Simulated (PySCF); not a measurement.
# Si, Si⁺: excitation energies in aug-cc-pVTZ-DK, part 2 of 4

Each state of silicon is computed at each level; their differences give the excitation energy. How far do the methods differ?

PySCF 2.14.0; aug-cc-pVTZ-DK, scalar relativity by spin-free X2C-1e. The scripts are equivalent inputs of a driver's runs. Earlier steps stand in the parts before.

## (4) Si [Ne] 3s1 3p2 4s1, method by method

**UHF**

File input.py:

```python
from pyscf import gto, scf, dft, mp, cc
import basis_set_exchange as bse
mol = gto.M(atom="Si 0 0 0", charge=0, spin=4, symmetry="D2h",
            basis=gto.basis.parse(bse.get_basis("aug-cc-pVTZ-DK", elements=["Si"], fmt="nwchem")),
            nucmod="G")
mf = scf.UHF(mol).sfx2c1e()
mf.irrep_nelec = {'Ag': (4, 2), 'B1u': (2, 1), 'B2u': (2, 1), 'B3u': (1, 1)}
mf.kernel()
```

Log:

```text
damping factor = 0
level_shift factor = 0
DIIS = <class 'pyscf.scf.diis.CDIIS'>
diis_start_cycle = 1
diis_space = 10
diis_damp = 0
SCF conv_tol = 1e-09
SCF conv_tol_grad = None
number electrons alpha = 9  beta = 5
cycle= 1 E= -289.141227092328  delta_E= -0.00215  |g|= 0.014  |ddm|= 0.0722
cycle= 2 E= -289.141510184191  delta_E= -0.000283  |g|= 0.0053  |ddm|= 0.0396
cycle= 3 E= -289.141603039934  delta_E= -9.29e-05  |g|= 0.00156  |ddm|= 0.0411
cycle= 4 E= -289.141637373386  delta_E= -3.43e-05  |g|= 0.000352  |ddm|= 0.043
cycle= 5 E= -289.141639181497  delta_E= -1.81e-06  |g|= 3.06e-05  |ddm|= 0.0119
cycle= 6 E= -289.141639187408  delta_E= -5.91e-09  |g|= 5.47e-06  |ddm|= 0.000646
cycle= 7 E= -289.141639187554  delta_E= -1.46e-10  |g|= 1.25e-06  |ddm|= 0.000126
converged SCF energy = -289.141639187554  <S^2> = 6.0000601  2S+1 = 5.000024
```

It used 0.69 s of CPU time after the integrals (shared host).

Orbital energies by shell (radii are means over both spins):

| shell | electrons | mean orbital energy (eV) | spread (eV) | rms radius (bohr) |
| --- | --- | --- | --- | --- |
| 1s α | 1 | -1882.9 | 0 | 0.129 |
| 1s β | 1 | -1882.1 | 0 | 0.129 |
| 2s α | 1 | -174.23 | 0 | 0.613 |
| 2s β | 1 | -172.92 | 0 | 0.613 |
| 2p α | 3 | -121.85 | 0.364 | 0.598 |
| 2p β | 3 | -120.75 | 0.501 | 0.598 |
| 3s α | 1 | -22.419 | 0 | 2.19 |
| 3p α | 2 | -12.674 | 0 | 2.64 |
| 4s α | 1 | -2.962 | 0 | 6.08 |

⟨S²⟩ = 6.000, ⟨L²⟩ = 2.05.

Spin-orbit constants on these orbitals (cm⁻¹; bare nucleus, screened nucleus, mean field): 3p 223.5, 191.6, 174.2. To first order in LS coupling the lowest level has J = 1 and lies 0.0162 eV below the centre of the term.

**LDA**

input.py differs from the last one in:

```diff
@@ -5,3 +5,3 @@
             nucmod="G")
-mf = scf.UHF(mol).sfx2c1e()
+mf = dft.UKS(mol, xc="LDA,VWN").sfx2c1e()
 mf.irrep_nelec = {'Ag': (4, 2), 'B1u': (2, 1), 'B2u': (2, 1), 'B3u': (1, 1)}
```

Log:

```text
damping factor = 0
level_shift factor = 0
DIIS = <class 'pyscf.scf.diis.CDIIS'>
diis_start_cycle = 1
diis_space = 10
diis_damp = 0
SCF conv_tol = 1e-09
SCF conv_tol_grad = None
number electrons alpha = 9  beta = 5
XC functionals = LDA,VWN
    P. A. M. Dirac.,  Math. Proc. Cambridge Philos. Soc. 26, 376 (1930)
    F. Bloch.,  Z. Phys. 57, 545 (1929)
    S. H. Vosko, L. Wilk, and M. Nusair.,  Can. J. Phys. 58, 1200 (1980)
cycle= 1 E= -288.436081490426  delta_E= -0.00788  |g|= 0.0501  |ddm|= 0.814
cycle= 2 E= -288.436376708645  delta_E= -0.000295  |g|= 0.0226  |ddm|= 0.0891
cycle= 3 E= -288.436451843675  delta_E= -7.51e-05  |g|= 0.000844  |ddm|= 0.0225
cycle= 4 E= -288.436452956428  delta_E= -1.11e-06  |g|= 0.000149  |ddm|= 0.0126
cycle= 5 E= -288.436453117312  delta_E= -1.61e-07  |g|= 1.81e-05  |ddm|= 0.00399
cycle= 6 E= -288.436453120808  delta_E= -3.5e-09  |g|= 4.69e-07  |ddm|= 0.000694
cycle= 7 E= -288.436453120809  delta_E= -1.02e-12  |g|= 9.61e-09  |ddm|= 1.48e-05
converged SCF energy = -288.436453120809  <S^2> = 6.0000413  2S+1 = 5.0000165
```

It used 0.43 s of CPU time after the integrals (shared host).

**PBE**

input.py differs from the last one in:

```diff
@@ -5,3 +5,3 @@
             nucmod="G")
-mf = dft.UKS(mol, xc="LDA,VWN").sfx2c1e()
+mf = dft.UKS(mol, xc="PBE").sfx2c1e()
 mf.irrep_nelec = {'Ag': (4, 2), 'B1u': (2, 1), 'B2u': (2, 1), 'B3u': (1, 1)}
```

Log:

```text
damping factor = 0
level_shift factor = 0
DIIS = <class 'pyscf.scf.diis.CDIIS'>
diis_start_cycle = 1
diis_space = 10
diis_damp = 0
SCF conv_tol = 1e-09
SCF conv_tol_grad = None
number electrons alpha = 9  beta = 5
XC functionals = PBE
    J. P. Perdew, K. Burke, and M. Ernzerhof.,  Phys. Rev. Lett. 77, 3865 (1996)
    J. P. Perdew, K. Burke, and M. Ernzerhof.,  Phys. Rev. Lett. 78, 1396 (1997)
    J. P. Perdew, K. Burke, and M. Ernzerhof.,  Phys. Rev. Lett. 77, 3865 (1996)
    J. P. Perdew, K. Burke, and M. Ernzerhof.,  Phys. Rev. Lett. 78, 1396 (1997)
cycle= 1 E= -289.46533523864  delta_E= -0.00438  |g|= 0.0341  |ddm|= 0.463
cycle= 2 E= -289.46562829403  delta_E= -0.000293  |g|= 0.0149  |ddm|= 0.123
cycle= 3 E= -289.46569060385  delta_E= -6.23e-05  |g|= 0.00128  |ddm|= 0.0425
cycle= 4 E= -289.465711109546  delta_E= -2.05e-05  |g|= 0.000496  |ddm|= 0.0565
cycle= 5 E= -289.465713381394  delta_E= -2.27e-06  |g|= 4.21e-05  |ddm|= 0.0212
cycle= 6 E= -289.465713391103  delta_E= -9.71e-09  |g|= 2.52e-06  |ddm|= 0.00179
cycle= 7 E= -289.465713391128  delta_E= -2.48e-11  |g|= 2.39e-07  |ddm|= 7.68e-05
converged SCF energy = -289.465713391128  <S^2> = 6.0000152  2S+1 = 5.0000061
```

CPU time 0.81 s on a shared host, the integrals not counted.

**PBE0**

input.py differs from the last one in:

```diff
@@ -5,3 +5,3 @@
             nucmod="G")
-mf = dft.UKS(mol, xc="PBE").sfx2c1e()
+mf = dft.UKS(mol, xc="PBE0").sfx2c1e()
 mf.irrep_nelec = {'Ag': (4, 2), 'B1u': (2, 1), 'B2u': (2, 1), 'B3u': (1, 1)}
```

Log:

```text
damping factor = 0
level_shift factor = 0
DIIS = <class 'pyscf.scf.diis.CDIIS'>
diis_start_cycle = 1
diis_space = 10
diis_damp = 0
SCF conv_tol = 1e-09
SCF conv_tol_grad = None
number electrons alpha = 9  beta = 5
XC functionals = PBE0
    C. Adamo and V. Barone.,  J. Chem. Phys. 110, 6158 (1999)
    M. Ernzerhof and G. E. Scuseria.,  J. Chem. Phys. 110, 5029 (1999)
cycle= 1 E= -289.493043753124  delta_E= -0.0027  |g|= 0.0188  |ddm|= 0.294
cycle= 2 E= -289.493244421018  delta_E= -0.000201  |g|= 0.00694  |ddm|= 0.087
cycle= 3 E= -289.493297673834  delta_E= -5.33e-05  |g|= 0.00157  |ddm|= 0.037
cycle= 4 E= -289.493340680921  delta_E= -4.3e-05  |g|= 0.000592  |ddm|= 0.0597
cycle= 5 E= -289.493348156558  delta_E= -7.48e-06  |g|= 6.59e-05  |ddm|= 0.0333
cycle= 6 E= -289.493348203879  delta_E= -4.73e-08  |g|= 5.74e-06  |ddm|= 0.00268
cycle= 7 E= -289.493348203971  delta_E= -9.2e-11  |g|= 4.84e-07  |ddm|= 7.6e-05
converged SCF energy = -289.493348203971  <S^2> = 6.0000137  2S+1 = 5.0000055
```

It used 0.84 s of CPU time after the integrals (shared host).

**r2SCAN**

input.py differs from the last one in:

```diff
@@ -5,3 +5,3 @@
             nucmod="G")
-mf = dft.UKS(mol, xc="PBE0").sfx2c1e()
+mf = dft.UKS(mol, xc="R2SCAN").sfx2c1e()
 mf.irrep_nelec = {'Ag': (4, 2), 'B1u': (2, 1), 'B2u': (2, 1), 'B3u': (1, 1)}
```

Log:

```text
damping factor = 0
level_shift factor = 0
DIIS = <class 'pyscf.scf.diis.CDIIS'>
diis_start_cycle = 1
diis_space = 10
diis_damp = 0
SCF conv_tol = 1e-09
SCF conv_tol_grad = None
number electrons alpha = 9  beta = 5
XC functionals = R2SCAN
    J. W. Furness, A. D. Kaplan, J. Ning, J. P. Perdew, and J. Sun.,  J. Phys. Chem. Lett. 11, 8208-8215 (2020)
    J. W. Furness, A. D. Kaplan, J. Ning, J. P. Perdew, and J. Sun.,  J. Phys. Chem. Lett. 11, 9248-9248 (2020)
    J. W. Furness, A. D. Kaplan, J. Ning, J. P. Perdew, and J. Sun.,  J. Phys. Chem. Lett. 11, 8208-8215 (2020)
    J. W. Furness, A. D. Kaplan, J. Ning, J. P. Perdew, and J. Sun.,  J. Phys. Chem. Lett. 11, 9248-9248 (2020)
cycle= 1 E= -289.592603863723  delta_E= -0.00275  |g|= 0.0139  |ddm|= 0.339
cycle= 2 E= -289.592744338628  delta_E= -0.00014  |g|= 0.0052  |ddm|= 0.0911
cycle= 3 E= -289.592770994294  delta_E= -2.67e-05  |g|= 0.00107  |ddm|= 0.0318
cycle= 4 E= -289.592787198246  delta_E= -1.62e-05  |g|= 0.000443  |ddm|= 0.0402
cycle= 5 E= -289.592789782452  delta_E= -2.58e-06  |g|= 0.000105  |ddm|= 0.0187
cycle= 6 E= -289.592789837462  delta_E= -5.5e-08  |g|= 9.45e-06  |ddm|= 0.00353
cycle= 7 E= -289.592789838635  delta_E= -1.17e-09  |g|= 7.17e-07  |ddm|= 0.000613
cycle= 8 E= -289.592789838635  delta_E= -8.53e-13  |g|= 8.57e-08  |ddm|= 1.6e-05
converged SCF energy = -289.592789838635  <S^2> = 6.0000629  2S+1 = 5.0000252
```

CPU time 1.8 s on a shared host, the integrals not counted.

**wB97M-V**

input.py differs from the last one in:

```diff
@@ -5,3 +5,3 @@
             nucmod="G")
-mf = dft.UKS(mol, xc="R2SCAN").sfx2c1e()
+mf = dft.UKS(mol, xc="WB97M_V").sfx2c1e()
 mf.irrep_nelec = {'Ag': (4, 2), 'B1u': (2, 1), 'B2u': (2, 1), 'B3u': (1, 1)}
```

Log:

```text
damping factor = 0
level_shift factor = 0
DIIS = <class 'pyscf.scf.diis.CDIIS'>
diis_start_cycle = 1
diis_space = 10
diis_damp = 0
SCF conv_tol = 1e-09
SCF conv_tol_grad = None
number electrons alpha = 9  beta = 5
XC functionals = WB97M_V
    N. Mardirossian and M. Head-Gordon.,  J. Chem. Phys. 144, 214110 (2016)
NLC functional = WB97M_V
cycle= 1 E= -289.582088226775  delta_E= -0.00406  |g|= 0.0184  |ddm|= 0.614
cycle= 2 E= -289.582238703121  delta_E= -0.00015  |g|= 0.00569  |ddm|= 0.165
cycle= 3 E= -289.582257263619  delta_E= -1.86e-05  |g|= 0.00137  |ddm|= 0.0505
cycle= 4 E= -289.582262831983  delta_E= -5.57e-06  |g|= 0.000447  |ddm|= 0.045
cycle= 5 E= -289.582263294843  delta_E= -4.63e-07  |g|= 0.00026  |ddm|= 0.00841
cycle= 6 E= -289.582263458188  delta_E= -1.63e-07  |g|= 0.000557  |ddm|= 0.00339
cycle= 7 E= -289.582263493088  delta_E= -3.49e-08  |g|= 0.000179  |ddm|= 0.000804
cycle= 8 E= -289.582263544449  delta_E= -5.14e-08  |g|= 0.000123  |ddm|= 0.0014
cycle= 9 E= -289.582263545966  delta_E= -1.52e-09  |g|= 5.06e-05  |ddm|= 0.000209
cycle= 10 E= -289.582263546094  delta_E= -1.28e-10  |g|= 4.03e-05  |ddm|= 3.29e-05
cycle= 11 E= -289.582263546085  delta_E= 8.92e-12  |g|= 5.77e-05  |ddm|= 6.9e-06
cycle= 12 E= -289.582263545427  delta_E= 6.58e-10  |g|= 0.00022  |ddm|= 2.97e-05
cycle= 13 E= -289.582263546388  delta_E= -9.61e-10  |g|= 7.23e-05  |ddm|= 5.67e-05
cycle= 14 E= -289.582263546566  delta_E= -1.77e-10  |g|= 3.42e-05  |ddm|= 1.04e-05
cycle= 15 E= -289.582263546423  delta_E= 1.43e-10  |g|= 2.02e-05  |ddm|= 2.43e-05
converged SCF energy = -289.582263546423  <S^2> = 6.0000107  2S+1 = 5.0000043
```

CPU time 3.9 s on a shared host, the integrals not counted.

**B97-3**

input.py differs from the last one in:

```diff
@@ -5,3 +5,3 @@
             nucmod="G")
-mf = dft.UKS(mol, xc="WB97M_V").sfx2c1e()
+mf = dft.UKS(mol, xc="HYB_GGA_XC_B97_3").sfx2c1e()
 mf.irrep_nelec = {'Ag': (4, 2), 'B1u': (2, 1), 'B2u': (2, 1), 'B3u': (1, 1)}
```

Log:

```text
damping factor = 0
level_shift factor = 0
DIIS = <class 'pyscf.scf.diis.CDIIS'>
diis_start_cycle = 1
diis_space = 10
diis_damp = 0
SCF conv_tol = 1e-09
SCF conv_tol_grad = None
number electrons alpha = 9  beta = 5
XC functionals = HYB_GGA_XC_B97_3
    T. W. Keal and D. J. Tozer.,  J. Chem. Phys. 123, 121103 (2005)
cycle= 1 E= -289.567830441423  delta_E= -0.00234  |g|= 0.0182  |ddm|= 0.28
cycle= 2 E= -289.568012335457  delta_E= -0.000182  |g|= 0.00642  |ddm|= 0.0987
cycle= 3 E= -289.568058211254  delta_E= -4.59e-05  |g|= 0.00147  |ddm|= 0.0374
cycle= 4 E= -289.568091401281  delta_E= -3.32e-05  |g|= 0.000676  |ddm|= 0.0538
cycle= 5 E= -289.568096057655  delta_E= -4.66e-06  |g|= 0.000439  |ddm|= 0.0173
cycle= 6 E= -289.568097148864  delta_E= -1.09e-06  |g|= 0.00016  |ddm|= 0.0124
cycle= 7 E= -289.568097153376  delta_E= -4.51e-09  |g|= 0.000102  |ddm|= 0.000489
cycle= 8 E= -289.568097153928  delta_E= -5.52e-10  |g|= 8.97e-05  |ddm|= 0.000206
cycle= 9 E= -289.568097154107  delta_E= -1.78e-10  |g|= 4.7e-05  |ddm|= 3.32e-05
cycle= 10 E= -289.568097154177  delta_E= -7.01e-11  |g|= 1.41e-05  |ddm|= 2.72e-05
converged SCF energy = -289.568097154177  <S^2> = 6.0000492  2S+1 = 5.0000197
```

CPU time 1.4 s on a shared host, the integrals not counted.

**wB97X**

input.py differs from the last one in:

```diff
@@ -5,3 +5,3 @@
             nucmod="G")
-mf = dft.UKS(mol, xc="HYB_GGA_XC_B97_3").sfx2c1e()
+mf = dft.UKS(mol, xc="WB97X").sfx2c1e()
 mf.irrep_nelec = {'Ag': (4, 2), 'B1u': (2, 1), 'B2u': (2, 1), 'B3u': (1, 1)}
```

Log:

```text
damping factor = 0
level_shift factor = 0
DIIS = <class 'pyscf.scf.diis.CDIIS'>
diis_start_cycle = 1
diis_space = 10
diis_damp = 0
SCF conv_tol = 1e-09
SCF conv_tol_grad = None
number electrons alpha = 9  beta = 5
XC functionals = WB97X
    J.-D. Chai and M. Head-Gordon.,  J. Chem. Phys. 128, 084106 (2008)
cycle= 1 E= -289.59293802052  delta_E= -0.0024  |g|= 0.0145  |ddm|= 0.194
cycle= 2 E= -289.593141867349  delta_E= -0.000204  |g|= 0.0053  |ddm|= 0.0648
cycle= 3 E= -289.593203984792  delta_E= -6.21e-05  |g|= 0.0025  |ddm|= 0.0307
cycle= 4 E= -289.593259925164  delta_E= -5.59e-05  |g|= 0.00143  |ddm|= 0.0403
cycle= 5 E= -289.593290736419  delta_E= -3.08e-05  |g|= 0.000746  |ddm|= 0.034
cycle= 6 E= -289.593300549205  delta_E= -9.81e-06  |g|= 0.00012  |ddm|= 0.0321
cycle= 7 E= -289.593300560461  delta_E= -1.13e-08  |g|= 3.56e-05  |ddm|= 0.00121
cycle= 8 E= -289.593300568791  delta_E= -8.33e-09  |g|= 4.46e-06  |ddm|= 0.000788
cycle= 9 E= -289.593300568842  delta_E= -5.05e-11  |g|= 7.29e-07  |ddm|= 9.75e-05
converged SCF energy = -289.593300568842  <S^2> = 6.0000954  2S+1 = 5.0000382
```

It used 1.3 s of CPU time after the integrals (shared host).

**LC-wPBE**

input.py differs from the last one in:

```diff
@@ -5,3 +5,3 @@
             nucmod="G")
-mf = dft.UKS(mol, xc="WB97X").sfx2c1e()
+mf = dft.UKS(mol, xc="LC_WPBE").sfx2c1e()
 mf.irrep_nelec = {'Ag': (4, 2), 'B1u': (2, 1), 'B2u': (2, 1), 'B3u': (1, 1)}
```

Log:

```text
damping factor = 0
level_shift factor = 0
DIIS = <class 'pyscf.scf.diis.CDIIS'>
diis_start_cycle = 1
diis_space = 10
diis_damp = 0
SCF conv_tol = 1e-09
SCF conv_tol_grad = None
number electrons alpha = 9  beta = 5
XC functionals = LC_WPBE
    O. A. Vydrov and G. E. Scuseria.,  J. Chem. Phys. 125, 234109 (2006)
cycle= 1 E= -289.510798894315  delta_E= -0.00475  |g|= 0.0289  |ddm|= 0.225
cycle= 2 E= -289.511032597828  delta_E= -0.000234  |g|= 0.0102  |ddm|= 0.0567
cycle= 3 E= -289.511070852588  delta_E= -3.83e-05  |g|= 0.00191  |ddm|= 0.0178
cycle= 4 E= -289.511093752921  delta_E= -2.29e-05  |g|= 0.00102  |ddm|= 0.0213
cycle= 5 E= -289.511108189797  delta_E= -1.44e-05  |g|= 0.000433  |ddm|= 0.0239
cycle= 6 E= -289.5111114264  delta_E= -3.24e-06  |g|= 2.56e-05  |ddm|= 0.0169
cycle= 7 E= -289.511111428951  delta_E= -2.55e-09  |g|= 5.47e-06  |ddm|= 0.000425
cycle= 8 E= -289.51111142909  delta_E= -1.38e-10  |g|= 6.85e-07  |ddm|= 0.000173
converged SCF energy = -289.51111142909  <S^2> = 6.0000142  2S+1 = 5.0000057
```

CPU time 1.8 s on a shared host, the integrals not counted.

## (5) Si [Ne] 3s1 3p2 4s1, continued

**MP2 (valence)**

Edit input.py of step 4 so:

```diff
@@ -5,4 +5,5 @@
             nucmod="G")
-mf = dft.UKS(mol, xc="LC_WPBE").sfx2c1e()
+mf = scf.UHF(mol).sfx2c1e()
 mf.irrep_nelec = {'Ag': (4, 2), 'B1u': (2, 1), 'B2u': (2, 1), 'B3u': (1, 1)}
 mf.kernel()
+mp.UMP2(mf, frozen=5).kernel()
```

This step left no log, only its results.

CPU time 0.01 s on a shared host, the integrals not counted.

With 4 electrons correlated, the MP2 correlation energy is -0.01601 hartree (-0.01601 same spin, 0.00000 opposite spin); the SCS form gives -0.00534. Largest pairs of shells: 3p-3p -0.0061, 3p-4s -0.0051, 3s-3p -0.0038, 3s-4s -0.0010, 4s-4s 0.0000.

Radial density 4πr²ρ of Si at UHF:

| r (bohr) | density | spin density |
| --- | --- | --- |
| 0.00151 | 0.0579 | 0.000 |
| 0.00254 | 0.152 | 0.000 |
| 0.00427 | 0.395 | 0.001 |
| 0.00718 | 1.00 | 0.003 |
| 0.0121 | 2.41 | 0.007 |
| 0.0203 | 5.33 | 0.016 |
| 0.0342 | 10.1 | 0.029 |
| 0.0575 | 15.0 | 0.041 |
| 0.0967 | 14.9 | 0.043 |
| 0.163 | 10.2 | 0.081 |
| 0.274 | 11.6 | 0.246 |
| 0.460 | 14.0 | 0.221 |
| 0.774 | 5.99 | 0.006 |
| 1.30 | 1.51 | 0.972 |
| 2.19 | 1.42 | 1.417 |
| 3.68 | 0.413 | 0.413 |
| 6.19 | 0.243 | 0.243 |
| 10.4 | 0.00918 | 0.009 |

(Part 2 of 4 ends here.)
